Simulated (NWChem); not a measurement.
# One shape, several levels: CH3BClFS (SMILES CSB(F)Cl)

Aim: a comparison of 3 runs (HF/def2-SVP, HF/6-311+G**, PBE0/def2-SVP) of CH3BClFS. 

The results are computed with NWChem 7.3.0.

## (1) Starting point

The species is CH3BClFS (8 atoms), meant as a singlet with charge 0. SMILES: `CSB(F)Cl`. Geometry: relaxed at PBE0-D4/def2-TZVP. This is one conformer, not always the lowest.

Bond lengths: C1–S2 1.811 Å, S2–B3 1.783 Å, B3–F4 1.322 Å, B3–Cl5 1.752 Å, C1–H6 1.089 Å, C1–H7 1.088 Å, C1–H8 1.088 Å. Angles: C1–S2–B3 101.5°, S2–B3–F4 122.0°, S2–B3–Cl5 119.4°, F4–B3–Cl5 118.6°, S2–C1–H6 106.6°, S2–C1–H7 110.7°, S2–C1–H8 110.7°, H6–C1–H7 109.4°, H6–C1–H8 109.4°, H7–C1–H8 110.0°.

## (2) Energy and gradient at HF/def2-SVP (run 1)

geom.nw reads:

```
start geom
title "CH3BClFS"
memory total 2200 mb

geometry units atomic noautosym nocenter noautoz
  C    0.21429494   1.72154050   1.69584022
  S   -2.10761155   0.36528406  -0.42235379
  B   -0.28667145  -1.99290517  -1.99498387
  F    2.12915442  -2.36442533  -1.47549816
  Cl  -1.72305228  -3.88489897  -4.30120563
  H   -0.74946538   3.20062914   2.75389788
  H    0.92502094   0.30160029   3.00220789
  H    1.77218516   2.54546109   0.63664873
end

basis spherical bse
  * library def2-SVP
end

scf
  thresh 1e-08
  maxiter 80
end

task scf gradient
```

Run with:

```console
$ nwchem geom.nw > geom.out
```

What it wrote:

```text
[...]
  functions       =    93
[...]
  wavefunction    = RHF
[...]
         Total SCF energy =  -1020.504085277064
      One-electron energy =  -1930.586457968177
      Two-electron energy =    648.572340716018
 Nuclear repulsion energy =    261.510031975095
        Time for solution =      6.7s
[...]
                         RHF ENERGY GRADIENTS
    atom               coordinates                        gradient
                 x          y          z           x          y          z
   1 C       0.214295   1.721541   1.695840   -0.002444  -0.003412  -0.004150
   2 S      -2.107612   0.365284  -0.422354    0.003538  -0.001751  -0.000391
   3 B      -0.286671  -1.992905  -1.994984   -0.011132   0.003595  -0.000594
   4 F       2.129154  -2.364425  -1.475498    0.009987  -0.001904   0.001795
   5 Cl     -1.723052  -3.884899  -4.301206    0.000775   0.003767   0.003835
   6 H      -0.749465   3.200629   2.753898   -0.001345   0.000847   0.000337
   7 H       0.925021   0.301600   3.002208    0.000035  -0.001319   0.000376
   8 H       1.772185   2.545461   0.636649    0.000586   0.000177  -0.001208
[...]
```

Run time: 11 s. Hardware: 1 thread of AMD EPYC 9R45 (Zen 5), shared host; peak memory 0.1 GiB.

## (3) Energy and gradient at HF/6-311+G(d,p) (run 2)

struct.nw reads:

```
start struct
memory 2200 mb
charge 0
geometry units au noautosym nocenter noautoz
C      0.21429494     1.72154050     1.69584022
S     -2.10761155     0.36528406    -0.42235379
B     -0.28667145    -1.99290517    -1.99498387
F      2.12915442    -2.36442533    -1.47549816
Cl    -1.72305228    -3.88489897    -4.30120563
H     -0.74946538     3.20062914     2.75389788
H      0.92502094     0.30160029     3.00220789
H      1.77218516     2.54546109     0.63664873
end
basis spherical bse
C library 6-311+G**
S library 6-311+G**
B library 6-311+G**
F library 6-311+G**
Cl library 6-311+G**
H library 6-311+G**
end
scf
thresh 1e-08
maxiter 80
print low
end
task scf gradient
```

Run with:

```console
$ nwchem struct.nw > struct.out
```

What it wrote:

```text
[...]
  functions       =   144
[...]
  wavefunction    = RHF
[...]
         Total SCF energy =  -1020.960265198561
      One-electron energy =  -1931.067639357960
      Two-electron energy =    648.597342184305
 Nuclear repulsion energy =    261.510031975095
        Time for solution =     31.8s
[...]
                         RHF ENERGY GRADIENTS
    atom               coordinates                        gradient
                 x          y          z           x          y          z
   1 C       0.214295   1.721541   1.695840   -0.006005  -0.005232  -0.007148
   2 S      -2.107612   0.365284  -0.422354    0.003825  -0.001685  -0.000225
   3 B      -0.286671  -1.992905  -1.994984   -0.010589   0.002542  -0.001394
   4 F       2.129154  -2.364425  -1.475498    0.009566  -0.001335   0.002180
   5 Cl     -1.723052  -3.884899  -4.301206    0.000537   0.004125   0.004087
   6 H      -0.749465   3.200629   2.753898   -0.003114   0.003900   0.002599
   7 H       0.925021   0.301600   3.002208    0.001699  -0.004330   0.003299
   8 H       1.772185   2.545461   0.636649    0.004082   0.002014  -0.003398
 Task  times  cpu:       49.6s     wall:       49.6s
 Total times  cpu:       49.7s     wall:       49.7s
```

Run time: 50 s. Hardware: 1 thread of AMD EPYC 9R45 (Zen 5), shared host; peak memory 0.1 GiB.

## (4) Energy and gradient at PBE0/def2-SVP (run 3)

ch3bclfs.nw reads:

```
start ch3bclfs
memory total 2200 mb
charge 0

geometry noautosym nocenter noautoz
  C     0.113400    0.911000    0.897400
  S    -1.115300    0.193300   -0.223500
  B    -0.151700   -1.054600   -1.055700
  F     1.126700   -1.251200   -0.780800
  Cl   -0.911800   -2.055800   -2.276100
  H    -0.396600    1.693700    1.457300
  H     0.489500    0.159600    1.588700
  H     0.937800    1.347000    0.336900
end

basis spherical bse
  * library def2-SVP
end

dft
  xc pbe0
  mult 1
  grid fine
  convergence energy 1e-08
  iterations 100
  mulliken
end

task dft gradient
```

Run with:

```console
$ nwchem ch3bclfs.nw > ch3bclfs.out
```

What it wrote:

```text
[...]
          Wavefunction type:  closed shell.
          No. of atoms     :     8
          No. of electrons :    56
[...]
          Charge           :     0
          Spin multiplicity:     1
[...]
          AO basis - number of functions:    93
[...]
              XC Information
              --------------
                         PBE0 Method XC Functional
                     Hartree-Fock (Exact) Exchange  0.250
          PerdewBurkeErnzerhof Exchange Functional  0.750
            Perdew 1991 LDA Correlation Functional  1.000 local
           PerdewBurkeErnz. Correlation Functional  1.000 non-local
[...]
 d= 0,ls=0.0,diis     1  -1022.1859362613 -1.28D+03  1.22D-02  6.73D-01     1.0
[...]
 d= 0,ls=0.0,diis    10  -1022.2688553243 -8.75D-10  2.03D-07  3.48D-10     7.8
         Total DFT energy =    -1022.268855324331
      One electron energy =    -1931.129239007529
           Coulomb energy =      721.951619622474
    Exchange-Corr. energy =      -74.601286677406
 Nuclear repulsion energy =      261.510050738130
[...]
      Total Density - Mulliken Population Analysis
     ---------------------------------------------
    Atom       Charge   Shell Charges
 -----------   ------   -------------------------------------------------------
    1 C    6     6.18   1.99  0.90  0.23  2.09  0.94  0.03
    2 S   16    16.10   2.00  1.98  1.23  0.62  5.93  1.83  2.43  0.07
    3 B    5     4.82   1.99  0.80  0.00  1.53  0.30  0.19
    4 F    9     9.09   1.99  1.14  0.72  3.36  1.88  0.01
    5 Cl  17    17.10   2.00  1.98  1.26  0.67  5.93  2.16  3.07  0.02
    6 H    1     0.91   0.73  0.15  0.02
    7 H    1     0.90   0.73  0.15  0.02
    8 H    1     0.90   0.73  0.15  0.02
[...]
  wavefunction    = closed shell
                         DFT ENERGY GRADIENTS
    atom               coordinates                        gradient
                 x          y          z           x          y          z
   1 C       0.214295   1.721540   1.695840    0.002934   0.001222   0.002171
   2 S      -2.107611   0.365284  -0.422354    0.002774  -0.000109   0.000889
   3 B      -0.286671  -1.992905  -1.994984   -0.000642   0.001246   0.000965
   4 F       2.129154  -2.364425  -1.475498   -0.000579  -0.000475  -0.000663
   5 Cl     -1.723052  -3.884899  -4.301205    0.000809   0.001032   0.001262
   6 H      -0.749465   3.200629   2.753898    0.002325  -0.004165  -0.003106
   7 H       0.925021   0.301600   3.002208   -0.002523   0.004021  -0.004337
   8 H       1.772185   2.545461   0.636649   -0.005099  -0.002774   0.002819
[...]
```

Run time: 12 s. Hardware: 1 thread of AMD EPYC 9R45 (Zen 5), shared host; peak memory 0.12 GiB.

## (5) The series

| run | level | iteration cap | module | energy (Eh) | dipole moment (D) | HOMO energy (eV) | LUMO energy (eV) | wall time |
| --- | --- | --- | --- | --- | --- | --- | --- | --- |
| 1 | HF/def2-SVP | 80 | scf | -1020.504085 | 2.11 | -10.47 | 3.57 | 11 s |
| 2 | HF/6-311+G** | 80 | scf | -1020.960265 | – | – | – | 50 s |
| 3 | PBE0/def2-SVP | 100 | dft | -1022.268855 | 2.07 | -7.64 | -0.19 | 12 s |

## (6) Summary of results

| quantity | value |
| --- | --- |
| run 3: total energy | -1022.26886 Eh |
| run 3: dipole moment | 2.07 D |
| run 3: HOMO energy | -7.64 eV |
| run 3: LUMO energy | -0.19 eV |
| run 3: HOMO–LUMO gap | 7.46 eV |
| run 3: largest force on an atom | 0.332 eV/Å |

All runs together took 74 s, the longest 50 s.
